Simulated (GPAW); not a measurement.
# Pt2F (Fm-3m) in GPAW: a series of runs

One crystal, Pt2F, is run at these levels: PBE; tasks: relaxation of cell and atoms.

All numbers are computed with GPAW 26.7.0; they aren't measurements. Logs are shortened: lines on timing, memory, paths and dates and some standing lists are left out, and cuts for length are marked. The log counts tension as positive stress, the text compression.

## Step 1: Starting point

The structure is cubic, space group Fm-3m (No. 225). The conventional cell has a = 5.705 Å, b = 5.705 Å, c = 5.705 Å, α = 90.00°, β = 90.00°, γ = 90.00°. Pt (site symmetry -43m) is surrounded by 4 F at 2.47 Å. F (site symmetry m-3m) has 8 Pt at 2.47 Å as nearest neighbours.

The cell was built by a generator and needn't be a form met in nature.

## Step 2: Relaxation of cell and atoms, PBE, target pressure 10 GPa, at which the enthalpy is minimised

run.py reads:

```python
from ase.filters import FrechetCellFilter
from ase.io import read, write
from ase.optimize import BFGS
from ase.units import GPa
from gpaw import GPAW, PW

atoms = read('POSCAR')

calc = GPAW(mode=PW(800),
            xc='PBE',
            kpts={'size': (8, 8, 8), 'gamma': True},
            occupations={'name': 'fermi-dirac', 'width': 0.05},
            nbands=35,
            convergence={'density': 1e-05, 'forces': 0.0001},
            maxiter=150,
            txt='gpaw.txt')
atoms.calc = calc
opt = BFGS(FrechetCellFilter(atoms, scalar_pressure=10 * GPa), trajectory='relax.traj', logfile='-')
done = opt.run(fmax=0.02, steps=60)
calc.write('gs.gpw')
write('result.traj', atoms)
print('Converged:', done)
print('Cell:', atoms.cell.cellpar().round(4))
print('Volume:', round(atoms.get_volume(), 4))
print(atoms.get_scaled_positions().round(5))
```

POSCAR reads:

```
Pt2F
1.0
    0.0000000000      2.8524300000      2.8524300000
    2.8524300000      0.0000000000      2.8524300000
    2.8524300000      2.8524300000      0.0000000000
Pt F
2 1
Direct
    0.2500000000      0.2500000000      0.2500000000
    0.7500000000      0.7500000000      0.7500000000
    0.0000000000      0.0000000000      0.0000000000
```

Potentials or basis: GPAW PAW data sets (gpaw-data 1.2.1), pw.

Launch:

```bash
$ OMP_NUM_THREADS=1 python run.py
```

gpaw.txt:

```text
__  _  _
 | _ |_)|_||  |
 |__||  | ||/\| - 26.7.0

Input parameters:
  mode=PW(ecut=800.0),
  convergence={'density': 1e-05, 'forces': 0.0001},
  kpts=MonkhorstPack(size=(8, 8, 8), gamma=True),
  maxiter=150,
  nbands=35,
  occupations=Occupations(name='fermi-dirac', width=0.05),
  xc=XC(name='PBE')

Diagonalizing LCAO Hamiltonian
Converting LCAO to pw mode

                    Pt

           Pt

       F

Atoms  # Å, Bohr magnetons
|   | symbol |        x |        y |        z |    initial magnetic moments |
|---|--------|----------|----------|----------|-----------------------------|
| 0 |     Pt | 1.426215 | 1.426215 | 1.426215 | ( 0.0000,  0.0000,  0.0000) |
| 1 |     Pt | 4.278645 | 4.278645 | 4.278645 | ( 0.0000,  0.0000,  0.0000) |
| 2 |      F | 0.000000 | 0.000000 | 0.000000 | ( 0.0000,  0.0000,  0.0000) |

Unit cell  # Å
| periodic |        x |        y |        z |  lengths |    angles |
|----------|----------|----------|----------|----------|-----------|
|      yes | 0.000000 | 2.852430 | 2.852430 | 4.033945 | 60.000000 |
|      yes | 2.852430 | 0.000000 | 2.852430 | 4.033945 | 60.000000 |
|      yes | 2.852430 | 2.852430 | 0.000000 | 4.033945 | 60.000000 |

Number of symmetries: 48
Symmetry operations  # r_c * U_cc + t_c -> r_c
|    | kind |            matrix            |
|----|------|------------------------------|
|  0 |  σ   |  1, 0, 0,  1, 0,-1,  1,-1, 0 |
|  1 |  C2  |  1, 0, 0,  1,-1, 0,  1, 0,-1 |
|  2 |  E   |  1, 0, 0,  0, 1, 0,  0, 0, 1 |
|  3 |  σ   |  1, 0, 0,  0, 0, 1,  0, 1, 0 |
|  4 |  C4  |  1, 0,-1,  1, 0, 0,  1,-1, 0 |
|  5 |  S6  |  1, 0,-1,  1,-1, 0,  1, 0, 0 |
|  6 |  σ   |  1, 0,-1,  0, 1,-1,  0, 0,-1 |
|  7 |  C3  |  1, 0,-1,  0, 0,-1,  0, 1,-1 |
|  8 |  S6  |  1,-1, 0,  1, 0, 0,  1, 0,-1 |
|  9 |  C4  |  1,-1, 0,  1, 0,-1,  1, 0, 0 |
| 10 |  C3  |  1,-1, 0,  0,-1, 1,  0,-1, 0 |
| 11 |  σ   |  1,-1, 0,  0,-1, 0,  0,-1, 1 |
| 12 |  σ   |  0, 1, 0,  1, 0, 0,  0, 0, 1 |
| 13 |  C4  |  0, 1, 0,  0, 1,-1, -1, 1, 0 |
[... 221 lines left out ...]
|         25 |        20.661 |     0.000 |
|         26 |        21.507 |     0.000 |
|        ... |               |           |
|         34 |        32.964 |     0.000 |

No gap
No difference between direct/indirect transitions

Stress tensor  # eV/Ang^3
|         x |        y |         z |
|-----------|----------|-----------|
|  0.003845 | 0.000000 | -0.000000 |
|  0.000000 | 0.003845 |  0.000000 |
| -0.000000 | 0.000000 |  0.003845 |

Forces  # eV/Ang
|       x |        y |        z |
|---------|----------|----------|
| 0.00000 |  0.00000 | -0.00000 |  # Pt   0
| 0.00000 |  0.00000 | -0.00000 |  # Pt   1
| 0.00000 | -0.00000 | -0.00000 |  # F    2

Interpolating wave functions to new cell

                    Pt

           Pt

       F

Atoms  # Å, Bohr magnetons
|   | symbol |        x |         y |         z |    initial magnetic moments |
|---|--------|----------|-----------|-----------|-----------------------------|
| 0 |     Pt | 1.419269 |  1.419269 |  1.419269 | ( 0.0000,  0.0000,  0.0000) |
| 1 |     Pt | 4.257808 |  4.257808 |  4.257808 | ( 0.0000,  0.0000,  0.0000) |
| 2 |      F | 0.000000 | -0.000000 | -0.000000 | ( 0.0000,  0.0000,  0.0000) |

Unit cell  # Å
| periodic |        x |        y |        z |  lengths |    angles |
|----------|----------|----------|----------|----------|-----------|
|      yes | 0.000000 | 2.838539 | 2.838539 | 4.014300 | 60.000000 |
|      yes | 2.838539 | 0.000000 | 2.838539 | 4.014300 | 60.000000 |
|      yes | 2.838539 | 2.838539 | 0.000000 | 4.014300 | 60.000000 |

Number of symmetries: 48
Symmetry operations  # r_c * U_cc + t_c -> r_c
|    | kind |            matrix            |
|----|------|------------------------------|
|  0 |  σ   |  1, 0, 0,  1, 0,-1,  1,-1, 0 |
|  1 |  C2  |  1, 0, 0,  1,-1, 0,  1, 0,-1 |
|  2 |  E   |  1, 0, 0,  0, 1, 0,  0, 0, 1 |
|  3 |  σ   |  1, 0, 0,  0, 0, 1,  0, 1, 0 |
|  4 |  C4  |  1, 0,-1,  1, 0, 0,  1,-1, 0 |
|  5 |  S6  |  1, 0,-1,  1,-1, 0,  1, 0, 0 |
|  6 |  σ   |  1, 0,-1,  0, 1,-1,  0, 0,-1 |
|  7 |  C3  |  1, 0,-1,  0, 0,-1,  0, 1,-1 |
|  8 |  S6  |  1,-1, 0,  1, 0, 0,  1, 0,-1 |
|  9 |  C4  |  1,-1, 0,  1, 0,-1,  1, 0, 0 |
| 10 |  C3  |  1,-1, 0,  0,-1, 1,  0,-1, 0 |
| 11 |  σ   |  1,-1, 0,  0,-1, 0,  0,-1, 1 |
| 12 |  σ   |  0, 1, 0,  1, 0, 0,  0, 0, 1 |
| 13 |  C4  |  0, 1, 0,  0, 1,-1, -1, 1, 0 |
[... 228 lines left out ...]
Stress tensor  # eV/Ang^3
|         x |         y |         z |
|-----------|-----------|-----------|
| -0.008449 | -0.000000 |  0.000000 |
| -0.000000 | -0.008449 |  0.000000 |
|  0.000000 |  0.000000 | -0.008449 |

Forces  # eV/Ang
|       x |        y |        z |
|---------|----------|----------|
| 0.00000 | -0.00000 |  0.00000 |  # Pt   0
| 0.00000 | -0.00000 | -0.00000 |  # Pt   1
| 0.00000 |  0.00000 |  0.00000 |  # F    2

Interpolating wave functions to new cell

                    Pt

           Pt

       F

Atoms  # Å, Bohr magnetons
|   | symbol |        x |         y |        z |    initial magnetic moments |
|---|--------|----------|-----------|----------|-----------------------------|
| 0 |     Pt | 1.391373 |  1.391373 | 1.391373 | ( 0.0000,  0.0000,  0.0000) |
| 1 |     Pt | 4.174120 |  4.174120 | 4.174120 | ( 0.0000,  0.0000,  0.0000) |
| 2 |      F | 0.000000 | -0.000000 | 0.000000 | ( 0.0000,  0.0000,  0.0000) |

Unit cell  # Å
| periodic |         x |        y |         z |  lengths |    angles |
|----------|-----------|----------|-----------|----------|-----------|
|      yes | -0.000000 | 2.782746 |  2.782746 | 3.935398 | 60.000000 |
|      yes |  2.782746 | 0.000000 |  2.782746 | 3.935398 | 60.000000 |
|      yes |  2.782746 | 2.782746 | -0.000000 | 3.935398 | 60.000000 |

Number of symmetries: 48
Symmetry operations  # r_c * U_cc + t_c -> r_c
|    | kind |            matrix            |
|----|------|------------------------------|
|  0 |  σ   |  1, 0, 0,  1, 0,-1,  1,-1, 0 |
|  1 |  C2  |  1, 0, 0,  1,-1, 0,  1, 0,-1 |
|  2 |  E   |  1, 0, 0,  0, 1, 0,  0, 0, 1 |
|  3 |  σ   |  1, 0, 0,  0, 0, 1,  0, 1, 0 |
|  4 |  C4  |  1, 0,-1,  1, 0, 0,  1,-1, 0 |
|  5 |  S6  |  1, 0,-1,  1,-1, 0,  1, 0, 0 |
|  6 |  σ   |  1, 0,-1,  0, 1,-1,  0, 0,-1 |
|  7 |  C3  |  1, 0,-1,  0, 0,-1,  0, 1,-1 |
|  8 |  S6  |  1,-1, 0,  1, 0, 0,  1, 0,-1 |
|  9 |  C4  |  1,-1, 0,  1, 0,-1,  1, 0, 0 |
| 10 |  C3  |  1,-1, 0,  0,-1, 1,  0,-1, 0 |
| 11 |  σ   |  1,-1, 0,  0,-1, 0,  0,-1, 1 |
| 12 |  σ   |  0, 1, 0,  1, 0, 0,  0, 0, 1 |
| 13 |  C4  |  0, 1, 0,  0, 1,-1, -1, 1, 0 |
[... 168 lines left out ...]
SCF iterations
|iter     | |      energy | eigst |  dens |force |
|---------|-|-------------|-------|-------|------|
|iter:   1| |  -13.058876 | -0.60 |       |      |
|iter:   2| |  -12.895483 | -3.06 | -1.32 |      |
|iter:   3| |  -12.454117 | -1.90 | -1.37 |      |
|iter:   4| |  -12.448228 | -2.71 | -2.07 |      |
|iter:   5| |  -12.449397c| -3.82 | -2.40 |      |
|iter:   6| |  -12.457478c| -3.67 | -2.53 |      |
|iter:   7| |  -12.457598c| -5.58 | -3.50 |      |
|iter:   8| |  -12.457603c| -6.13 | -3.75 |      |
|iter:   9| |  -12.457603c| -8.08c| -4.48 |      |
|iter:  10| |  -12.457602c| -8.08c| -4.77 |      |
|iter:  11| |  -12.457602c| -9.27c| -5.71c|      |
|iter:  12| |  -12.457602c|-10.66c| -6.49c|-15.94c|

Converged in 12 steps
Energy contributions relative to reference atoms: (reference = -1003464.806320)

Energy contributions:
  Kinetic:           3.251351
  Coulomb:          -3.041627
  Zero:             -1.179443
  External:          0.000000
  Xc:              -11.458592
  Entropy:          -0.058581
  Spinorbit:         0.000000
  ----------------------------
  Free energy:     -12.486893
  Extrapolated:    -12.457602
[... 31 lines left out ...]
Stress tensor  # eV/Ang^3
|         x |         y |         z |
|-----------|-----------|-----------|
| -0.069351 | -0.000000 | -0.000000 |
| -0.000000 | -0.069351 |  0.000000 |
| -0.000000 |  0.000000 | -0.069351 |

Forces  # eV/Ang
|        x |        y |        z |
|----------|----------|----------|
| -0.00000 |  0.00000 |  0.00000 |  # Pt   0
|  0.00000 | -0.00000 | -0.00000 |  # Pt   1
|  0.00000 |  0.00000 |  0.00000 |  # F    2

Interpolating wave functions to new cell

                    Pt

           Pt

       F

Atoms  # Å, Bohr magnetons
|   | symbol |        x |         y |        z |    initial magnetic moments |
|---|--------|----------|-----------|----------|-----------------------------|
| 0 |     Pt | 1.394360 |  1.394360 | 1.394360 | ( 0.0000,  0.0000,  0.0000) |
| 1 |     Pt | 4.183080 |  4.183080 | 4.183080 | ( 0.0000,  0.0000,  0.0000) |
| 2 |      F | 0.000000 | -0.000000 | 0.000000 | ( 0.0000,  0.0000,  0.0000) |

Unit cell  # Å
| periodic |         x |        y |         z |  lengths |    angles |
|----------|-----------|----------|-----------|----------|-----------|
|      yes | -0.000000 | 2.788720 |  2.788720 | 3.943845 | 60.000000 |
|      yes |  2.788720 | 0.000000 |  2.788720 | 3.943845 | 60.000000 |
|      yes |  2.788720 | 2.788720 | -0.000000 | 3.943845 | 60.000000 |

Number of symmetries: 48
Symmetry operations  # r_c * U_cc + t_c -> r_c
|    | kind |            matrix            |
|----|------|------------------------------|
|  0 |  σ   |  1, 0, 0,  1, 0,-1,  1,-1, 0 |
|  1 |  C2  |  1, 0, 0,  1,-1, 0,  1, 0,-1 |
|  2 |  E   |  1, 0, 0,  0, 1, 0,  0, 0, 1 |
|  3 |  σ   |  1, 0, 0,  0, 0, 1,  0, 1, 0 |
|  4 |  C4  |  1, 0,-1,  1, 0, 0,  1,-1, 0 |
|  5 |  S6  |  1, 0,-1,  1,-1, 0,  1, 0, 0 |
|  6 |  σ   |  1, 0,-1,  0, 1,-1,  0, 0,-1 |
|  7 |  C3  |  1, 0,-1,  0, 0,-1,  0, 1,-1 |
|  8 |  S6  |  1,-1, 0,  1, 0, 0,  1, 0,-1 |
|  9 |  C4  |  1,-1, 0,  1, 0,-1,  1, 0, 0 |
| 10 |  C3  |  1,-1, 0,  0,-1, 1,  0,-1, 0 |
| 11 |  σ   |  1,-1, 0,  0,-1, 0,  0,-1, 1 |
| 12 |  σ   |  0, 1, 0,  1, 0, 0,  0, 0, 1 |
| 13 |  C4  |  0, 1, 0,  0, 1,-1, -1, 1, 0 |
[... 227 lines left out ...]
Stress tensor  # eV/Ang^3
|         x |         y |         z |
|-----------|-----------|-----------|
| -0.061855 | -0.000000 | -0.000000 |
| -0.000000 | -0.061855 |  0.000000 |
| -0.000000 |  0.000000 | -0.061855 |

Forces  # eV/Ang
|        x |        y |        z |
|----------|----------|----------|
| -0.00000 | -0.00000 |  0.00000 |  # Pt   0
|  0.00000 |  0.00000 | -0.00000 |  # Pt   1
| -0.00000 | -0.00000 |  0.00000 |  # F    2

# Writing to gs.gpw (mode='')
```

It took 3.8 min on 1 thread of Arm Neoverse V1, shared host; peak memory 0.25 GiB.

Results:

- Free energy: -12.5064 eV
- Relaxed volume: 14.46 Å³/atom
- Relaxed cell: a = 3.944 Å, b = 3.944 Å, c = 3.944 Å, α = 60.00°, β = 60.00°, γ = 60.00°
- Space group after relaxing (to 0.05 Å): Fm-3m (No. 225)
- Energy change on relaxing (the enthalpy is what falls): +30.8 meV/atom
- Ionic steps: 4
- Pressure after relaxing: 9.9 GPa
- Band gap on the k mesh: none (metal or under the smearing width)

The path:
| step | energy change (eV) | largest force (eV/Å) | pressure (GPa) | volume (Å³) |
| --- | --- | --- | --- | --- |
| 1 | 0.0000 | 0.0000 | -0.62 | 46.42 |
| 2 | 0.0040 | 0.0000 | 1.35 | 45.74 |
| 3 | 0.1117 | 0.0000 | 11.11 | 43.10 |
| 4 | 0.0924 | 0.0000 | 9.91 | 43.38 |

Final structure:
```yaml
crystal:
  lattice:
    - [0.00000, 2.78872, 2.78872]
    - [2.78872, 0.00000, 2.78872]
    - [2.78872, 2.78872, 0.00000]
  atoms:
    - { symbol: Pt, position: [0.25000, 0.25000, 0.25000] }
    - { symbol: Pt, position: [0.75000, 0.75000, 0.75000] }
    - { symbol: F, position: [0.00000, 0.00000, 0.00000] }
```

Caveat: the real-space grid changes only in steps as the cell moves; an odd number of electrons without spin polarisation forces a metal; a magnetic or distorted state may lie lower. The run has no spin-orbit coupling, so splittings on Pt are missing.

## Step 3: Relaxation of cell and atoms, PBE, target pressure 20 GPa, at which the enthalpy is minimised

run.py, as its differences from that of step 2:

```diff
@@ -6,3 +6,3 @@
 
-atoms = read('POSCAR')
+atoms = read('Pt2F.xyz')
 
@@ -17,3 +17,3 @@
 atoms.calc = calc
-opt = BFGS(FrechetCellFilter(atoms, scalar_pressure=10 * GPa), trajectory='relax.traj', logfile='-')
+opt = BFGS(FrechetCellFilter(atoms, scalar_pressure=20 * GPa), trajectory='relax.traj', logfile='-')
 done = opt.run(fmax=0.02, steps=60)
```

Pt2F.xyz reads:

```xyz
3
Lattice="0.0000000000 2.8524300000 2.8524300000 2.8524300000 0.0000000000 2.8524300000 2.8524300000 2.8524300000 0.0000000000" Properties=species:S:1:pos:R:3 pbc="T T T"
Pt     1.4262150000      1.4262150000      1.4262150000
Pt     4.2786450000      4.2786450000      4.2786450000
F      0.0000000000      0.0000000000      0.0000000000
```

Potentials or basis: GPAW PAW data sets (gpaw-data 1.2.1), pw.

Launch:

```bash
$ OMP_NUM_THREADS=1 python run.py
```

It took 4.5 min on 1 thread of Arm Neoverse V1, shared host; peak memory 0.29 GiB.

The run converged. Its results:

| Quantity | Value |
| --- | --- |
| Free energy | -12.3078 eV |
| Relaxed volume | 13.77 Å³/atom |
| Relaxed cell | a = 3.880 Å, b = 3.880 Å, c = 3.880 Å, α = 60.00°, β = 60.00°, γ = 60.00° |
| Space group after relaxing (to 0.05 Å) | Fm-3m (No. 225) |
| Energy change on relaxing (the enthalpy is what falls) | +96.5 meV/atom |
| Ionic steps | 5 |
| Pressure after relaxing | 20.0 GPa |
| Band gap on the k mesh | none (metal or under the smearing width) |

Step by step:
| step | energy change (eV) | largest force (eV/Å) | pressure (GPa) | volume (Å³) |
| --- | --- | --- | --- | --- |
| 1 | 0.0000 | 0.0000 | -0.62 | 46.42 |
| 2 | 0.0153 | 0.0000 | 3.35 | 45.12 |
| 3 | 0.3802 | 0.0000 | 23.79 | 40.67 |
| 4 | 0.2793 | 0.0000 | 19.55 | 41.40 |
| 5 | 0.2894 | 0.0000 | 19.99 | 41.32 |

Final structure:
```yaml
crystal:
  lattice:
    - [0.00000, 2.74389, 2.74389]
    - [2.74389, 0.00000, 2.74389]
    - [2.74389, 2.74389, 0.00000]
  atoms:
    - { symbol: Pt, position: [0.25000, 0.25000, 0.25000] }
    - { symbol: Pt, position: [0.75000, 0.75000, 0.75000] }
    - { symbol: F, position: [0.00000, 0.00000, 0.00000] }
```

Levels at points of the mesh, in eV from the Fermi level:
```
           k point  band 15  band 16  band 17  band 18  band 19  band 20  band 21  band 22  band 23  band 24
(0.00, 0.00, 0.00)    -1.25    -1.25    -0.05    -0.05    -0.05     1.41     1.41     8.45     8.45     8.45
(0.50, 0.50, 0.00)    -1.49    -1.49    -1.12    -1.12     0.13     1.30     2.26     4.48     7.04     7.04
(0.50, 0.50, 0.50)    -2.23    -1.88    -1.88    -1.70    -0.76    -0.11    -0.11     1.79    11.39    11.39
```

Caveat: the real-space grid changes only in steps as the cell moves; an odd number of electrons without spin polarisation forces a metal; a magnetic or distorted state may lie lower. Spin-orbit coupling is left out, which matters for the levels of Pt.

(Continued in part 2 of 2.)
